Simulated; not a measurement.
# MoSe: a scan of the volume, part 2 of 2

Aim, for MoSe: follow the energy without spin against volume.

DFT r2SCAN+U, scalar-relativistic, plane waves, PAW. The steps go on from the part before.

## Step 6: V/V0 = 1.04, start: no spin polarisation

Contents of input.yaml:

```yaml
crystal:
  lattice:
    - [3.5776968104, 0.0, 0.0]
    - [0.0, 3.5776968104, 0.0]
    - [0.0, 0.0, 3.5776968104]
  atoms:
    - { symbol: Mo, position: [0.0, 0.0, 0.0] }
    - { symbol: Se, position: [0.5, 0.5, 0.5] }
basis:
  ecutwfc: 500
kpoints:
  mp_grid: { grid: [12, 12, 12] }
hamiltonian:
  xc: r2scan
  hubbard: { sites: [{ species: Mo, l: d, u_eff: 4.38 }] }
scf:
  occupations: { method: gaussian, width: 0.1 }
output:
  forces: true
  stress: true
  eigenvalues: true
```

The run is started by

```console
$ dft run input.yaml --threads 1 --pin off --max-ram 2560MiB --backend cpu --events-out ev --progress --plain --runs-dir out
```

Log (excerpt; [...] marks lines left out):

```text
[...]
SCF converged after 12 iterations
Free energy (F): -10440.320341 eV
[...]
E sigma→0 (E₀):  -10440.320341 eV
Fermi energy:    11.957073 eV
[...]
--- Forces (eV/Å), atoms counted from 1 ---
  atom   1  Mo     0.00000000     0.00000000     0.00000000
  atom   2  Se     0.00000000    -0.00000000     0.00000000
[...]
--- Stress (GPa, compression-positive) ---
      -12.310272      -0.000000       0.000000
       -0.000000     -12.310272       0.000000
        0.000000       0.000000     -12.310272
  P = ⅓ Tr σ = -12.3103 GPa (-123.103 kbar)
--- Band table (eV; the first three rows and the last of 84) ---
  k-point 0: bands = ["-51.8147", "-36.6443", "-36.6443", "-36.6443", "-36.6433", "-36.6433", "-25.0895", "-25.0895", "-25.0895", "-2.5735", "7.2143", "7.2143", "10.2479", "10.2479", "10.2479", "12.6099", "13.6126", "13.6126", "13.6126"]
[...]
Occupation matrices written to <dir>
```

It took 12 s on 1 thread of AMD EPYC 7R43 (Zen 3), shared host; peak memory 0.56 GiB.

This run gives -5220.1602 eV/atom at zero smearing, pressure -12.31 GPa and a gap of 1.31 eV on the mesh.

## Step 7: V/V0 = 1.1, start: no spin polarisation

Edit input.yaml of step 6 so:

```diff
@@ -2,5 +2,5 @@
   lattice:
-    - [3.5776968104, 0.0, 0.0]
-    - [0.0, 3.5776968104, 0.0]
-    - [0.0, 0.0, 3.5776968104]
+    - [3.6452164019, 0.0, 0.0]
+    - [0.0, 3.6452164019, 0.0]
+    - [0.0, 0.0, 3.6452164019]
   atoms:
```

The run is started by

```console
$ dft run input.yaml --threads 1 --pin off --max-ram 2560MiB --backend cpu --events-out ev --progress --plain --runs-dir out
```

Log (excerpt; [...] marks lines left out):

```text
Warning: RAYON_NUM_THREADS=1 ignored (pool sized by the plan → 1); use --threads N
Mo: projections on atomic orbitals take those of the free atom [Ar 3d10] 4s2 4p6 4d5 5s1, of charge +0.00 (hamiltonian.pseudopotentials.projection_atoms); the dataset's partial waves leave at most 6.0e-6 of an orbital's norm unspanned inside its sphere
Se: projections on atomic orbitals take those of the free atom [Ar] 3d10 4s2 4p4, of charge +0.00 (hamiltonian.pseudopotentials.projection_atoms); the dataset's partial waves leave at most 2.3e-6 of an orbital's norm unspanned inside its sphere
[...]
Pseudopotentials: kind: paw
Pseudopotential: Mo, paw, valence charge 14, recommended cutoff 500 eV (meta_gga), Mo.paw
Pseudopotential: Se, paw, valence charge 16, recommended cutoff 500 eV (meta_gga), Se.paw
Functional definition: r2SCAN
[...]
Crystal: 2 atoms, lattice volume = 48.436 Å³
[...]
The result is that of the SCF that stage 1 started: 2.9 eV lower in free energy than the state whose close was followed first; 14 iterations were spent on what was left
SCF converged after 8 iterations
Free energy (F): -10440.103207 eV
[...]
E sigma→0 (E₀):  -10440.103207 eV
Fermi energy:    10.929523 eV
[...]
--- Forces (eV/Å), atoms counted from 1 ---
  atom   1  Mo    -0.00000000     0.00000000     0.00000000
  atom   2  Se     0.00000000    -0.00000000     0.00000000
[...]
--- Stress (GPa, compression-positive) ---
      -13.912069       0.000000       0.000000
        0.000000     -13.912069       0.000000
        0.000000       0.000000     -13.912069
  P = ⅓ Tr σ = -13.9121 GPa (-139.121 kbar)
--- Band table (eV; the first three rows and the last of 84) ---
  k-point 0: bands = ["-52.7966", "-37.4184", "-37.4184", "-37.4184", "-37.4174", "-37.4174", "-26.0692", "-26.0692", "-26.0692", "-3.1337", "6.4349", "6.4349", "9.4390", "9.4390", "9.4390", "11.4306", "12.6800", "12.6800", "12.6800"]
[...]
Occupation matrices written to <dir>
```

It took 40 s on 1 thread of AMD EPYC 7R43 (Zen 3), shared host; peak memory 0.57 GiB.

Read-out: -5220.0516 eV/atom at zero smearing, pressure -13.91 GPa and a gap of 1.01 eV on the mesh.

## Step 8: V/V0 = 1.18, start: no spin polarisation

Edit input.yaml of step 7 so:

```diff
@@ -2,5 +2,5 @@
   lattice:
-    - [3.6452164019, 0.0, 0.0]
-    - [0.0, 3.6452164019, 0.0]
-    - [0.0, 0.0, 3.6452164019]
+    - [3.7315255802, 0.0, 0.0]
+    - [0.0, 3.7315255802, 0.0]
+    - [0.0, 0.0, 3.7315255802]
   atoms:
```

The run is started by

```console
$ dft run input.yaml --threads 1 --pin off --max-ram 2560MiB --backend cpu --events-out ev --progress --plain --runs-dir out
```

Log (excerpt; [...] marks lines left out):

```text
[...]
The result is that of the SCF that stage 1 started: 3.1 eV lower in free energy than the state whose close was followed first; 17 iterations were spent on what was left
SCF converged after 8 iterations
Free energy (F): -10439.782049 eV
[...]
E sigma→0 (E₀):  -10439.782049 eV
Fermi energy:    9.732936 eV
[...]
--- Forces (eV/Å), atoms counted from 1 ---
  atom   1  Mo    -0.00000000     0.00000000    -0.00000000
  atom   2  Se     0.00000000     0.00000000     0.00000000
[...]
--- Stress (GPa, compression-positive) ---
      -15.162689       0.000000       0.000000
        0.000000     -15.162689       0.000000
        0.000000       0.000000     -15.162689
  P = ⅓ Tr σ = -15.1627 GPa (-151.627 kbar)
--- Band table (eV; the first three rows and the last of 84) ---
  k-point 0: bands = ["-53.9656", "-38.3348", "-38.3348", "-38.3348", "-38.3339", "-38.3339", "-27.2355", "-27.2355", "-27.2355", "-3.8042", "5.4979", "5.4979", "8.4894", "8.4894", "8.4894", "10.0650", "11.5663", "11.5663", "11.5663"]
[...]
Occupation matrices written to <dir>
```

Run time: 44 s. Hardware: 1 thread of AMD EPYC 7R43 (Zen 3), shared host; peak memory 0.62 GiB.

Read-out: -5219.8910 eV/atom at zero smearing, pressure -15.16 GPa and a gap of 0.68 eV on the mesh.

## Step 9: The sweep of the volume side by side

The cell is scaled evenly at fixed fractional positions; V0 is the volume of the base cell. Start: no spin polarisation.

```csv
V/V0,energy above the lowest (meV/atom),pressure (GPa)
0.80,19.8,6.3
0.86,0.00,-1.1
0.92,31.8,-6.3
0.96,73.7,-8.8
1.00,128,-10.8
1.04,192,-12.3
1.10,300,-13.9
1.18,461,-15.2
```

## Step 10: Summary of results

This closing draws on all 2 parts.

| quantity | value |
| --- | --- |
| lowest point, start “no spin polarisation” | V/V0 = 0.86 |

For the start “no spin polarisation” the lowest point lies at V/V0 = 0.86. The pressure passes through zero near V/V0 = 0.851, about 18.74 Å³/atom. The base cell is magnetic, so this curve without spin is not the ground state's.
